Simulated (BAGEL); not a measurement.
# [CSO3F3]− (SMILES [O-]S(=O)(=O)C(F)(F)F) at HF/def2-SVP (density fitting with cc-pvqz-jkfit)

Aim: the vertical ionisation energy of [CSO3F3]− at HF/def2-SVP (density fitting with cc-pvqz-jkfit), from 2 runs. 

The calculation is run with BAGEL 1.2.2.

4 further runs of the same task are left out: 4 that didn't finish.

## 1. Starting point

The species is [CSO3F3]− (8 atoms), meant as a singlet with charge -1. As SMILES, `[O-]S(=O)(=O)C(F)(F)F`. The shape is that of a PBE0-D4/def2-TZVPD optimisation.

Bond lengths: O1–S2 1.447 Å, S2–O3 1.447 Å, S2–O4 1.447 Å, S2–C5 1.853 Å, C5–F6 1.341 Å, C5–F7 1.341 Å, C5–F8 1.341 Å. Some angles: O1–S2–O3 115.5°, O1–S2–O4 115.5°, O1–S2–C5 102.4°, O3–S2–O4 115.5°, O3–S2–C5 102.4°, O4–S2–C5 102.4°, S2–C5–F6 111.9°, S2–C5–F7 111.9°, S2–C5–F8 111.9°, F6–C5–F7 106.9°.

## 2. The energy at HF/def2-SVP (density fitting with cc-pvqz-jkfit)

input.json

```json
{ "bagel": [

{
  "title": "molecule",
  "basis": "svp",
  "df_basis": "cc-pvqz-jkfit",
  "angstrom": "true",
  "geometry": [
    { "atom": "O", "xyz": [   -0.452120,   -1.793850,    0.534600 ] },
    { "atom": "S", "xyz": [    0.514500,   -0.855220,    0.007850 ] },
    { "atom": "O", "xyz": [    1.622110,   -0.542800,    0.884460 ] },
    { "atom": "O", "xyz": [    0.853150,   -1.026290,   -1.388190 ] },
    { "atom": "C", "xyz": [   -0.440870,    0.732840,   -0.006730 ] },
    { "atom": "F", "xyz": [   -0.854330,    1.079580,    1.221330 ] },
    { "atom": "F", "xyz": [    0.292430,    1.753940,   -0.474640 ] },
    { "atom": "F", "xyz": [   -1.534870,    0.651830,   -0.778680 ] }
  ]
},
{ "title": "hf", "charge": -1 },
{ "title": "print", "file": "orbitals.molden", "orbitals": "true" }

]}
```

Run with:

```bash
$ BAGEL_NUM_THREADS=1 BAGEL input.json > input.out
```

Output:

```text
* using 1 threads per process

  ===============================================================
  ===============================================================

  *** Geometry ***

  { "atom" : "O", "xyz" : [     -0.854383,     -3.389885,      1.010248 ] },
  { "atom" : "S", "xyz" : [      0.972264,     -1.616132,      0.014834 ] },
  { "atom" : "O", "xyz" : [      3.065344,     -1.025743,      1.671387 ] },
  { "atom" : "O", "xyz" : [      1.612220,     -1.939407,     -2.623299 ] },
  { "atom" : "C", "xyz" : [     -0.833124,      1.384867,     -0.012718 ] },
  { "atom" : "F", "xyz" : [     -1.614450,      2.040111,      2.307979 ] },
  { "atom" : "F", "xyz" : [      0.552613,      3.314466,     -0.896940 ] },
  { "atom" : "F", "xyz" : [     -2.900484,      1.231780,     -1.471492 ] },

  Number of auxiliary basis functions:      890

  Since a DF basis is specified, we compute 2- and 3-index integrals:
    o Being stored without compression. Storage requirement is 0.096 GB

  Number of basis functions:      116
  Number of electrons      :       73

    * METHOD: MOLECULE                             0.82

  *** RHF ***

  === Nuclear Repulsion ===
   555.3700217781

      * DIIS with orbital gradients will be used.

  === RHF iteration (svp) ===
      0       -957.10511357          0.02398157           0.43
      1       -957.39033451          0.01866727           0.44
      2       -957.69191061          0.00115312           0.36
      3       -957.69399034          0.00032928           0.42
      4       -957.69416823          0.00007858           0.35
      5       -957.69417928          0.00002843           0.45
      6       -957.69418066          0.00000899           0.37
      7       -957.69418082          0.00000274           0.38
      8       -957.69418083          0.00000137           0.31
      9       -957.69418083          0.00000022           0.31
     10       -957.69418084          0.00000006           0.31
     11       -957.69418084          0.00000002           0.34
     12       -957.69418084          0.00000001           0.31
    * SCF iteration converged.

    * Permanent dipole moment:
           (    0.827438,    -1.375388,     0.012615) a.u.

    * METHOD: HF                                   5.30

    * METHOD: PRINT                                0.02

  ===============================================================
```

Run time: 6.6 s. Hardware: 1 thread of Intel Xeon 6975P-C (Granite Rapids), shared host; peak memory 0.31 GiB.

## 3. Doublet neutral CSO3F3 at the same level

calc.json

```json
{ "bagel": [

{
  "title": "molecule",
  "basis": "svp",
  "df_basis": "cc-pvqz-jkfit",
  "angstrom": true,
  "geometry": [
    { "atom": "O", "xyz": [      -0.452120,      -1.793850,       0.534600 ] },
    { "atom": "S", "xyz": [       0.514500,      -0.855220,       0.007850 ] },
    { "atom": "O", "xyz": [       1.622110,      -0.542800,       0.884460 ] },
    { "atom": "O", "xyz": [       0.853150,      -1.026290,      -1.388190 ] },
    { "atom": "C", "xyz": [      -0.440870,       0.732840,      -0.006730 ] },
    { "atom": "F", "xyz": [      -0.854330,       1.079580,       1.221330 ] },
    { "atom": "F", "xyz": [       0.292430,       1.753940,      -0.474640 ] },
    { "atom": "F", "xyz": [      -1.534870,       0.651830,      -0.778680 ] }
  ]
},

{
  "title": "uhf",
  "nopen": 1
},

{
  "title": "print",
  "file": "orbitals.molden",
  "orbitals": true
}

]}
```

Run with:

```bash
$ BAGEL_NUM_THREADS=1 BAGEL calc.json > calc.out
```

Output:

```text
* using 1 threads per process

  ===============================================================
  ===============================================================

  *** Geometry ***

  { "atom" : "O", "xyz" : [     -0.854383,     -3.389885,      1.010248 ] },
  { "atom" : "S", "xyz" : [      0.972264,     -1.616132,      0.014834 ] },
  { "atom" : "O", "xyz" : [      3.065344,     -1.025743,      1.671387 ] },
  { "atom" : "O", "xyz" : [      1.612220,     -1.939407,     -2.623299 ] },
  { "atom" : "C", "xyz" : [     -0.833124,      1.384867,     -0.012718 ] },
  { "atom" : "F", "xyz" : [     -1.614450,      2.040111,      2.307979 ] },
  { "atom" : "F", "xyz" : [      0.552613,      3.314466,     -0.896940 ] },
  { "atom" : "F", "xyz" : [     -2.900484,      1.231780,     -1.471492 ] },

  Number of auxiliary basis functions:      890

  Since a DF basis is specified, we compute 2- and 3-index integrals:
    o Being stored without compression. Storage requirement is 0.096 GB

  Number of basis functions:      116
  Number of electrons      :       73

    * METHOD: MOLECULE                             1.04

  *** Open-shell HF ***

  === Nuclear Repulsion ===
   555.3700217781

      * DIIS with orbital gradients will be used.

  === UHF iteration (svp) ===
      0       -956.80786060          0.05156591           0.61
      1       -957.03253391          0.04455261           0.61
      2       -957.20901899          0.03381558           0.59
      3       -957.44966485          0.00122189           0.62
      4       -957.45152242          0.00054700           0.59
      5       -957.45208399          0.00025262           0.58
      6       -957.45239051          0.00013125           0.58
      7       -957.45251173          0.00007005           0.57
      8       -957.45254177          0.00002879           0.59
      9       -957.45254531          0.00001604           0.57
[... 23 lines of this table left out ...]
     33       -957.45254593          0.00000002           0.57
     34       -957.45254593          0.00000002           0.57
     35       -957.45254593          0.00000001           0.57
     36       -957.45254593          0.00000001           0.56
    * SCF iteration converged.

    * S^2 (UHF) is 0.8011

    * Permanent dipole moment:
           (    0.339338,    -0.564045,     0.005159) a.u.

    * METHOD: UHF                                 21.91

    * METHOD: PRINT                                0.01

  ===============================================================
```

It took 23 s on 1 thread of Intel Xeon 6975P-C (Granite Rapids), shared host; peak memory 0.31 GiB.

## 4. What came out

At HF/def2-SVP (density fitting with cc-pvqz-jkfit):

| quantity | value |
| --- | --- |
| singlet [CSO3F3]−: total energy | -957.69418 Eh |
| singlet [CSO3F3]−: HOMO energy | -6.98 eV |
| singlet [CSO3F3]−: LUMO energy | 12.38 eV |
| singlet [CSO3F3]−: HOMO–LUMO gap (to an unbound level, set by the basis) | 19.37 eV |
| doublet neutral CSO3F3: total energy | -957.45255 Eh |
| doublet neutral CSO3F3: dipole moment | 1.67 D |
| doublet neutral CSO3F3: ⟨S²⟩ | 0.801 |
| vertical detachment energy (to the doublet neutral) | 6.575 eV |

The vertical ionisation energy comes to 6.58 eV (634 kJ/mol). The negative HOMO energy of the first species, 6.98 eV, lies 0.41 eV above that difference.
